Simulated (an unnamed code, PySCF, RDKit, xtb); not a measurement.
**Which structure has the formula CH2Sn?**

Given the formula CH2Sn and nothing else, which arrangement of the atoms is the most stable in the gas at 298.15 K, and what are its properties?

The funnel: GFN2-xTB relaxations, single points with a density functional, relaxations at PBE0-D4/def2-TZVP, harmonic vibrations, and a last energy at a higher level. All values are calculated.

3 further runs of the same task are left out: 3 set aside as unsound or not needed.

## 1. Possible bonding patterns

All bonding patterns within simple valence rules are listed by program: one Lewis structure each, at most two rings and one unusual centre or charged pair. O–O, O–halogen and N–halogen bonds and N–N–N chains are not drawn. That gives 5 candidates.

```
label      SMILES     spin
 c115  [CH2]=[Sn]  triplet
 c308  [C]=[SnH2]  triplet
 c675  [CH]#[SnH]  singlet
 c725  [C]=[SnH2]  singlet
 c899  [CH2]=[Sn]  singlet
```

Candidates are built by distance geometry, with a force field where one applies, in up to four conformers (letters a to d). 10 starts with atoms placed at random are added, to find patterns that the rules miss.

## 2. Cheap relaxation of all starts

All 15 starts are relaxed the same way. One of them, c032 (atoms placed at random), in full:

File start.xyz:

```xyz
4
c032
C     -0.089450    -0.556850    -1.083160
Sn     1.294400     0.801400     0.913540
H      1.020050    -0.068430    -1.080000
H     -0.021690     1.531160     0.992220
```

Run with:

```console
$ xtb start.xyz --gfn 2 --opt
```

Standard output, cut to the lines that bear on the results:

```text
* xtb version 6.7.1
[...]
          :  # basis functions                  16          :
[...]
          :  # electrons                        10          :
[...]
          :  Hamiltonian                  GFN2-xTB          :
[...]
          :  net charge                          0          :
          :  unpaired electrons                  0          :
[...]
   *** convergence criteria satisfied after 34 iterations ***
[...]
   *** GEOMETRY OPTIMIZATION CONVERGED AFTER 26 ITERATIONS ***
[...]
   *** convergence criteria satisfied after 3 iterations ***
[...]
         ::                     SUMMARY                     ::
         :::::::::::::::::::::::::::::::::::::::::::::::::::::
         :: total energy              -5.193546845613 Eh    ::
         :: gradient norm              0.000126615631 Eh/a0 ::
         :: HOMO-LUMO gap              1.751065704468 eV    ::
         ::.................................................::
         :: SCC energy                -5.240797083917 Eh    ::
         :: -> isotropic ES            0.005122342875 Eh    ::
         :: -> anisotropic ES          0.004243680430 Eh    ::
         :: -> anisotropic XC         -0.000617534337 Eh    ::
         :: -> dispersion             -0.001504196637 Eh    ::
         :: repulsion energy           0.047250238304 Eh    ::
         :: add. restraining           0.000000000000 Eh    ::
         :: total charge               0.000000000000 e     ::
         :::::::::::::::::::::::::::::::::::::::::::::::::::::
[...]
         5        2.0000           -0.3213853              -8.7453 (HOMO)
         6                         -0.2570348              -6.9943 (LUMO)
[...]
     #   Z          covCN         q      C6AA      α(0)
     1   6          2.743    -0.227    34.060     9.556
     2  50          0.893     0.134   515.149    49.826
     3   1          0.925     0.047     2.361     2.403
     4   1          0.925     0.047     2.361     2.403
[...]
     #   Z sym  total        # sym  WBO       # sym  WBO       # sym  WBO
 ---------------------------------------------------------------------------
     1   6      3.947 --     2      2.088     4      0.929     3      0.929
     2  50      2.225 --     1      2.088
     3   1      0.998 --     1      0.929
     4   1      0.998 --     1      0.929
 ---------------------------------------------------------------------------
[...]
molecular dipole:
                 x           y           z       tot (Debye)
 q only:        0.299       0.006       0.263
   full:        0.849       0.017       0.748       2.876
molecular quadrupole (traceless):
[...]
          | TOTAL ENERGY               -5.193546845613 Eh   |
          | GRADIENT NORM               0.000126615631 Eh/α |
          | HOMO-LUMO GAP               1.751065704468 eV   |
           -------------------------------------------------
[...]
```

## 3. The minima found

15 of the 15 relaxations converged; 10 ended on a minimum already found. 5 distinct structures remain:

```
label             start  SMILES after     spin  energy (kcal/mol)
 c845  random and drawn    [CH2]=[Sn]  singlet                0.0
c115a             drawn   [CH2][Sn] ‡  triplet               43.4
c675a             drawn    [CH]#[SnH]  singlet               53.9
c725a             drawn    [C]=[SnH2]  singlet              112.0
c308a             drawn    [C]=[SnH2]  triplet              114.2
```

‡ marks the bonded skeleton alone, with all bonds drawn single: no Lewis structure was assigned that passes a check against the bond lengths.

GFN2-xTB has no spin polarisation, so it can't rank spin states and is rough for open shells.

## 4. Second filter: single points

A choice of the minima (the low ones first, few conformers of a pattern, up to a cap) and the lowest that fell apart get a single point at r2SCAN-D4/def2-SVP on the tight-binding geometry, and one at HF/STO-3G for comparison. The lowest singlets are also tried as triplets at the same geometry (label ending in t). The first, c845:

File input.yaml:

```yaml
crystal:
  periodic: [false, false, false]
  atoms:
    - symbol: C
      position_ang: [0.757593, 0.192257, 0.535444]
    - symbol: Sn
      position_ang: [1.235890, -1.753968, 0.734858]
    - symbol: H
      position_ang: [0.719316, 0.734056, -0.405473]
    - symbol: H
      position_ang: [0.498631, 0.861145, 1.351331]
basis:
  gaussian:
    orbitals: def2-SVP
total_charge: 0
hamiltonian:
  xc: {name: r2SCAN}
  dispersion: d4
scf:
  lower_state_search: "off"
```

Run with:

```console
$ dft run input.yaml --threads 1 --pin off --max-ram 2610MiB --events-out events.jsonl --progress --plain --runs-dir runs
```

Standard output, cut to the lines that bear on the results:

```text
Warning: RAYON_NUM_THREADS=1 ignored (pool sized by the plan → 1); use --threads N
Functional definition: r2SCAN
  name "r2SCAN"
[...]
565 factors; their error is unknown
[...]
mean field -6899.64354417 eV, -253.5572235017 hartree, gradient 1.7e-6 eV, S^2 0.000000; 0 other end points of the search recorded, 0 dependent functions left out
reference -6899.64355195 eV, -253.5572237877 hartree; 15, 15 occupied and 35, 35 virtual orbitals, 565 factors
Total energy: -6899.65606581 eV, -253.5576836638 hartree
Checks for a lower state left out: stability, starts, cluster_reference, orbital_swaps, neighbouring_geometries, increment
```

Wall time 1.1 s (1 thread of Arm Neoverse V1, shared host).

Relative energies in kcal/mol, each column from its lowest structure that stays in one piece:

```
 label       SMILES     spin  GFN2-xTB  HF/STO-3G  r2SCAN-D4/def2-SVP
  c845   [CH2]=[Sn]  singlet       0.0        9.5                 0.0
 c115a  [CH2][Sn] ‡  triplet      43.4        0.0                17.4
 c675a   [CH]#[SnH]  singlet      53.9       69.4                61.1
c675at   [CH]#[SnH]  triplet         –          –                67.1
c725at   [C]=[SnH2]  triplet         –          –               110.1
 c725a   [C]=[SnH2]  singlet     112.0      111.5               121.2
```

‡ marks the bonded skeleton alone, with all bonds drawn single: no Lewis structure was assigned that passes a check against the bond lengths.

## 5. Third filter: density-functional geometries

3 candidates are relaxed at PBE0-D4/def2-TZVP (chosen among the lowest in one piece, with other spins of them). The first, c845:

File input.yaml:

```yaml
basis:
  gaussian:
    orbitals: def2-TZVP
crystal:
  periodic: [false, false, false]
  atoms:
    - {symbol: C, position_ang: [0.757593, 0.192257, 0.535444]}
    - {symbol: Sn, position_ang: [1.235890, -1.753968, 0.734858]}
    - {symbol: H, position_ang: [0.719316, 0.734056, -0.405473]}
    - {symbol: H, position_ang: [0.498631, 0.861145, 1.351331]}
hamiltonian:
  xc: pbe0
  dispersion: d4
scf:
  lower_state_search: "off"
relax:
  f_tol: 0.003
```

Run with:

```console
$ dft run input.yaml --threads 1 --pin off --max-ram 2610MiB --events-out events.jsonl --progress --plain --runs-dir runs
```

Standard output, cut to the lines that bear on the results:

```text
Warning: RAYON_NUM_THREADS=1 ignored (pool sized by the plan → 1); use --threads N
[...]
Functional definition: PBE0
  name "PBE0"
[...]
729 factors; their error is unknown
[...]
mean field -6898.41044974 eV, -253.5119081175 hartree, gradient 2.2e-6 eV, S^2 0.000000; 0 other end points of the search recorded, 0 dependent functions left out
[...]
reference -6898.41047470 eV, -253.5119090347 hartree; 15, 15 occupied and 78, 78 virtual orbitals, 729 factors
relax step   1: F+E_penalty+E_count = -6898.46191588 eV  Δ(F+E_penalty+E_count) = +0.000e0 eV  max|allowed force component| = 7.227e-1 eV/Å  Δτ_max = 0.0000 Å  (18 SCF iters, accepted)
[...]
relax step   4: F+E_penalty+E_count = -6898.48278304 eV  Δ(F+E_penalty+E_count) = -4.057e-5 eV  max|allowed force component| = 4.455e-2 eV/Å  Δτ_max = 0.0027 Å  (21 SCF iters, accepted)
[...]
relax step   5: F+E_penalty+E_count = -6898.48284112 eV  Δ(F+E_penalty+E_count) = -5.808e-5 eV  max|allowed force component| = 5.833e-4 eV/Å  Δτ_max = 0.0010 Å  (22 SCF iters, accepted)
Total energy: -6898.48286606 eV, -253.5145693680 hartree
Atom 0 at     0.756488     0.197091     0.534654 Å, force     0.000142    -0.000583    -0.000005 eV/Å
Atom 1 at     1.226959    -1.717660     0.731441 Å, force    -0.000084     0.000344    -0.000017 eV/Å
Atom 2 at     0.726944     0.712273    -0.424844 Å, force     0.000040     0.000084    -0.000540 eV/Å
Atom 3 at     0.501039     0.841786     1.374910 Å, force    -0.000097     0.000155     0.000563 eV/Å
Dipole moment:     0.050822    -0.206845     0.021260 e Å
Checks for a lower state left out: stability, starts, cluster_reference, orbital_swaps, neighbouring_geometries, increment
```

It took 7.5 s on 1 thread of Arm Neoverse V1, shared host.

Energy change by step (eV): 0.0000, -0.0200, -0.0208, -0.0209, -0.0209.

After the run. Bond lengths: C1–Sn2 1.981 Å, C1–H3 1.089 Å, C1–H4 1.089 Å. Angles: Sn2–C1–H3 123.4°, Sn2–C1–H4 123.4°, H3–C1–H4 113.1°.

## 6. After refinement

```
label     spin  r2SCAN-D4/def2-SVP (kcal/mol)  PBE0-D4/def2-TZVP, relaxed (kcal/mol)   time
 c845  singlet                            0.0                                    0.0  7.5 s
c115a  triplet                           17.4                                   19.6   22 s
c675a  singlet                           61.1                                   62.1   12 s
```

c845: Bond lengths: C1–Sn2 1.981 Å, C1–H3 1.089 Å, C1–H4 1.089 Å. Angles: Sn2–C1–H3 123.4°, Sn2–C1–H4 123.4°, H3–C1–H4 113.1°.

c115a: Bond lengths: C1–Sn2 2.154 Å, C1–H3 1.090 Å, C1–H4 1.090 Å. Angles: Sn2–C1–H3 123.7°, Sn2–C1–H4 123.7°, H3–C1–H4 112.6°.

c675a: Bond lengths: C1–Sn2 1.898 Å, C1–H3 1.087 Å, Sn2–H4 1.701 Å. Angles: C1–Sn2–H4 128.6°, Sn2–C1–H3 139.5°.

## 7. Harmonic analysis of the finalists

The lowest few in one piece go on as finalists. Harmonic vibrations at PBE0-D4/def2-TZVP test each finalist and give the zero-point energy and the thermal terms. The first, c845:

File input.yaml:

```yaml
crystal:
  periodic: [false, false, false]
  atoms:
    - {symbol: C, position_ang: [0.756488, 0.197091, 0.534654]}
    - {symbol: Sn, position_ang: [1.226959, -1.717660, 0.731441]}
    - {symbol: H, position_ang: [0.726944, 0.712273, -0.424844]}
    - {symbol: H, position_ang: [0.501039, 0.841786, 1.374910]}
basis:
  gaussian:
    orbitals: def2-TZVP
hamiltonian:
  xc: {name: PBE0}
  dispersion: d4
scf:
  lower_state_search: off
phonons: {}
```

Run with:

```console
$ dft run input.yaml --threads 1 --pin off --max-ram 2610MiB --events-out events.jsonl --progress --plain --runs-dir runs
```

Standard output, cut to the lines that bear on the results:

```text
Warning: RAYON_NUM_THREADS=1 ignored (pool sized by the plan → 1); use --threads N
[... 2 set-up lines as earlier in the session ...]
[...]
729 factors; their error is unknown
[...]
mean field -6898.43119733 eV, -253.5126705772 hartree, gradient 2.8e-6 eV, S^2 0.000000; 0 other end points of the search recorded, 0 dependent functions left out
[...]
reference -6898.43122227 eV, -253.5126714937 hartree; 15, 15 occupied and 78, 78 virtual orbitals, 729 factors
[...]
729 factors; their error is unknown
mean field -6898.43104344 eV, -253.5126649218 hartree, gradient 1.4e-6 eV, S^2 0.000000; 0 other end points of the search recorded, 0 dependent functions left out
[...]
reference -6898.43106838 eV, -253.5126658385 hartree; 15, 15 occupied and 78, 78 virtual orbitals, 729 factors
[...]
729 factors; their error is unknown
[...]
729 factors; their error is unknown
mean field -6898.43116187 eV, -253.5126692741 hartree, gradient 1.4e-6 eV, S^2 0.000000; 0 other end points of the search recorded, 0 dependent functions left out
[...]
reference -6898.43118681 eV, -253.5126701907 hartree; 15, 15 occupied and 78, 78 virtual orbitals, 729 factors
Total energy: -6898.48286606 eV, -253.5145693680 hartree
Atom 0 at     0.756488     0.197091     0.534654 Å, force     0.000151    -0.000584    -0.000011 eV/Å
Atom 1 at     1.226959    -1.717660     0.731441 Å, force    -0.000086     0.000341    -0.000017 eV/Å
Atom 2 at     0.726944     0.712273    -0.424844 Å, force     0.000036     0.000083    -0.000539 eV/Å
Atom 3 at     0.501039     0.841786     1.374910 Å, force    -0.000102     0.000160     0.000568 eV/Å
Dipole moment:     0.050824    -0.206845     0.021260 e Å
Vibrations: 416.29 648.29 702.62 1334.27 3106.73 3198.47 cm⁻¹, zero-point energy 0.583139 eV
Checks for a lower state left out: stability, starts, cluster_reference, orbital_swaps, neighbouring_geometries, increment
```

It took 24 s on 1 thread of Arm Neoverse V1, shared host.

## 8. Thermal terms of the finalists

At 298.15 K and 1 atm, ideal gas, rigid rotor and harmonic oscillator:

```
label       SMILES     spin  point group  lowest mode (cm⁻¹)  zero-point (kcal/mol)  G − E (kcal/mol)
 c845   [CH2]=[Sn]  singlet          C2v                 416                   13.4              -2.0
c115a  [CH2][Sn] ‡  triplet          C2v                 542                   13.4              -2.8
c675a   [CH]#[SnH]  singlet           Cs                 284                   10.6              -5.3
```

‡ marks the bonded skeleton alone, with all bonds drawn single: no Lewis structure was assigned that passes a check against the bond lengths.

## 9. Energies at the top level

Each finalist gets a single point at CCSD(T)/def2-TZVPP.

c845, CCSD(T)/def2-TZVPP:

File input.yaml:

```yaml
crystal:
  periodic: [false, false, false]
  atoms:
    - symbol: C
      position_ang: [0.756488, 0.197091, 0.534654]
    - symbol: Sn
      position_ang: [1.226959, -1.717660, 0.731441]
    - symbol: H
      position_ang: [0.726944, 0.712273, -0.424844]
    - symbol: H
      position_ang: [0.501039, 0.841786, 1.374910]
basis:
  gaussian: {orbitals: def2-TZVPP}
correlation: {method: ccsd_t, frozen_orbitals: {H: 0, Sn: 4, C: 1}}
```

Run with:

```console
$ dft run input.yaml --threads 1 --pin off --max-ram 2610MiB --events-out events.jsonl --progress --plain --runs-dir runs
```

Standard output, cut to the lines that bear on the results:

```text
Warning: RAYON_NUM_THREADS=1 ignored (pool sized by the plan → 1); use --threads N
Functional definition: HF
  name "HF"
[...]
820 factors; integrals over basis functions are off by at most 1.4e-3 eV
[...]
mean field -6866.21678186 eV, -252.3288126445 hartree, gradient 9.4e-6 eV, S^2 0.000000; 0 other end points of the search recorded, 0 dependent functions left out; unrestricted orbitals would lower it
[...]
5 core orbitals not correlated: weight in the atoms' cores, before any rotation towards them, 1.000 or more for the frozen orbitals, at most 0.000 for the correlated occupied ones
reference -6866.21678186 eV, -252.3288126445 hartree; 10, 10 occupied and 94, 94 virtual orbitals, 820 factors
second order -13.05453154 eV of doubles, -0.00000000 eV of singles
cycle   1  -12.64557529 eV  change    4.1e-1 eV  update   1.0e-1
[...]
cycle  10  -13.11463659 eV  change    2.0e-5 eV  update   1.0e-5
perturbative correction -0.55140054 eV, -0.0202635962 hartree
Total energy: -6879.88281899 eV, -252.8310302459 hartree
```

It took 7.2 s on 1 thread of Arm Neoverse V1, shared host; peak memory 0.38 GiB.

## 10. c115a at CCSD(T)/def2-TZVPP

File input.yaml:

```yaml
crystal:
  periodic: [false, false, false]
  atoms:
    - {symbol: C, position_ang: [-0.166907, -1.455248, 0.596292]}
    - {symbol: Sn, position_ang: [0.982220, -1.251456, 2.406489]}
    - {symbol: H, position_ang: [-0.034721, -0.819165, -0.279416]}
    - {symbol: H, position_ang: [-0.945182, -2.205692, 0.454648]}
basis:
  gaussian: {orbitals: def2-TZVPP}
magnetization: {spin_polarized: true, initial_magnetization: 2}
correlation: {method: ccsd_t, frozen_orbitals: {H: 0, Sn: 4, C: 1}}
scf: {omitted_lower_state_checks: [cluster_reference]}
```

Run with:

```console
$ dft run input.yaml --threads 1 --pin off --max-ram 2610MiB --events-out events.jsonl --progress --plain --runs-dir runs
```

Standard output, cut to the lines that bear on the results:

```text
Warning: RAYON_NUM_THREADS=1 ignored (pool sized by the plan → 1); use --threads N
[... 2 set-up lines as earlier in the session ...]
[...]
820 factors; integrals over basis functions are off by at most 1.2e-3 eV
[...]
mean field -6866.37355545 eV, -252.3345739677 hartree, gradient 2.2e-6 eV, S^2 2.031834; 11 other end points of the search recorded, 0 dependent functions left out
5 core orbitals not correlated: weight in the atoms' cores, before any rotation towards them, 1.000 or more for the frozen orbitals, at most 0.000 for the correlated occupied ones
reference -6866.37355545 eV, -252.3345739677 hartree; 11, 9 occupied and 93, 95 virtual orbitals, 820 factors
second order -11.65953914 eV of doubles, -0.00000000 eV of singles
cycle   1  -11.66623297 eV  change   -6.7e-3 eV  update   8.5e-2
[...]
cycle  11  -12.03608876 eV  change   -7.0e-6 eV  update   9.0e-6
perturbative correction -0.37589977 eV, -0.0138140616 hartree
Total energy: -6878.78554397 eV, -252.7907061327 hartree
Checks for a lower state left out: cluster_reference
```

Run time: 24 s. Hardware: 1 thread of Arm Neoverse V1, shared host; peak memory 0.72 GiB.

For c845, c675a the log finds that unrestricted Hartree-Fock orbitals lie lower, a sign to watch the closed-shell reference there.

## 11. The ranking

Energies in kcal/mol from c845; G adds the thermal terms to the CCSD(T)/def2-TZVPP energy. The columns left of the relaxed level are at the tight-binding geometries.

```
label       SMILES     spin  HF/STO-3G  r2SCAN-D4/def2-SVP  PBE0-D4/def2-TZVP  HF/def2-TZVPP  MP2/def2-TZVPP  CCSD(T)/def2-TZVPP     G  share at equilibrium     T1
 c845   [CH2]=[Sn]  singlet        0.0                 0.0                0.0            0.0             0.0                 0.0   0.0               100.0 %  0.016
c115a  [CH2][Sn] ‡  triplet       -9.5                17.4               19.6           -3.6            28.6                25.3  24.5               < 0.1 %  0.018
c675a   [CH]#[SnH]  singlet       59.9                61.1               62.1           69.0            63.5                53.6  50.2               < 0.1 %  0.052
```

‡ marks the bonded skeleton alone, with all bonds drawn single: no Lewis structure was assigned that passes a check against the bond lengths.

Lowest found: c845, `[CH2]=[Sn]`, a singlet of point group C2v. Bond lengths: C1–Sn2 1.981 Å, C1–H3 1.089 Å, C1–H4 1.089 Å. Angles: Sn2–C1–H3 123.4°, Sn2–C1–H4 123.4°, H3–C1–H4 113.1°.

```xyz
4

C     0.7565    0.1971    0.5347
Sn    1.2270   -1.7177    0.7314
H     0.7269    0.7123   -0.4248
H     0.5010    0.8418    1.3749
```

## 12. Density, orbitals and dipole (PBE0/def2-TZVPD)

File input.yaml:

```yaml
crystal:
  periodic: [false, false, false]
  atoms:
    - {symbol: C, position_ang: [0.756488, 0.197091, 0.534654]}
    - {symbol: Sn, position_ang: [1.226959, -1.717660, 0.731441]}
    - {symbol: H, position_ang: [0.726944, 0.712273, -0.424844]}
    - {symbol: H, position_ang: [0.501039, 0.841786, 1.374910]}
basis:
  gaussian:
    orbitals: def2-TZVPD
output:
  forces: true
  orbitals: {seedname: orbitals}
hamiltonian:
  xc: {name: PBE0}
total_charge: 0
```

Run with:

```console
$ dft run input.yaml --threads 1 --pin off --max-ram 2610MiB --events-out events.jsonl --progress --plain --runs-dir runs
```

Standard output, cut to the lines that bear on the results:

```text
Warning: RAYON_NUM_THREADS=1 ignored (pool sized by the plan → 1); use --threads N
[... 2 set-up lines as earlier in the session ...]
[...]
764 factors; their error is unknown
[...]
mean field -6898.44415971 eV, -253.5131469361 hartree, gradient 3.3e-5 eV, S^2 0.000000; 0 other end points of the search recorded, 0 dependent functions left out
[...]
reference -6898.44418751 eV, -253.5131479577 hartree; 15, 15 occupied and 96, 96 virtual orbitals, 764 factors
Total energy: -6898.44418751 eV, -253.5131479577 hartree
Atom 0 at     0.756488     0.197091     0.534654 Å, force     0.000671    -0.002699     0.000206 eV/Å
Atom 1 at     1.226959    -1.717660     0.731441 Å, force    -0.000018     0.000067     0.000011 eV/Å
Atom 2 at     0.726944     0.712273    -0.424844 Å, force     0.000877     0.000627    -0.009698 eV/Å
Atom 3 at     0.501039     0.841786     1.374910 Å, force    -0.001530     0.002005     0.009481 eV/Å
Dipole moment:     0.053540    -0.217901     0.022397 e Å
```

It took 2.5 s on 1 thread of Arm Neoverse V1, shared host.

[end of part 1 of 2]
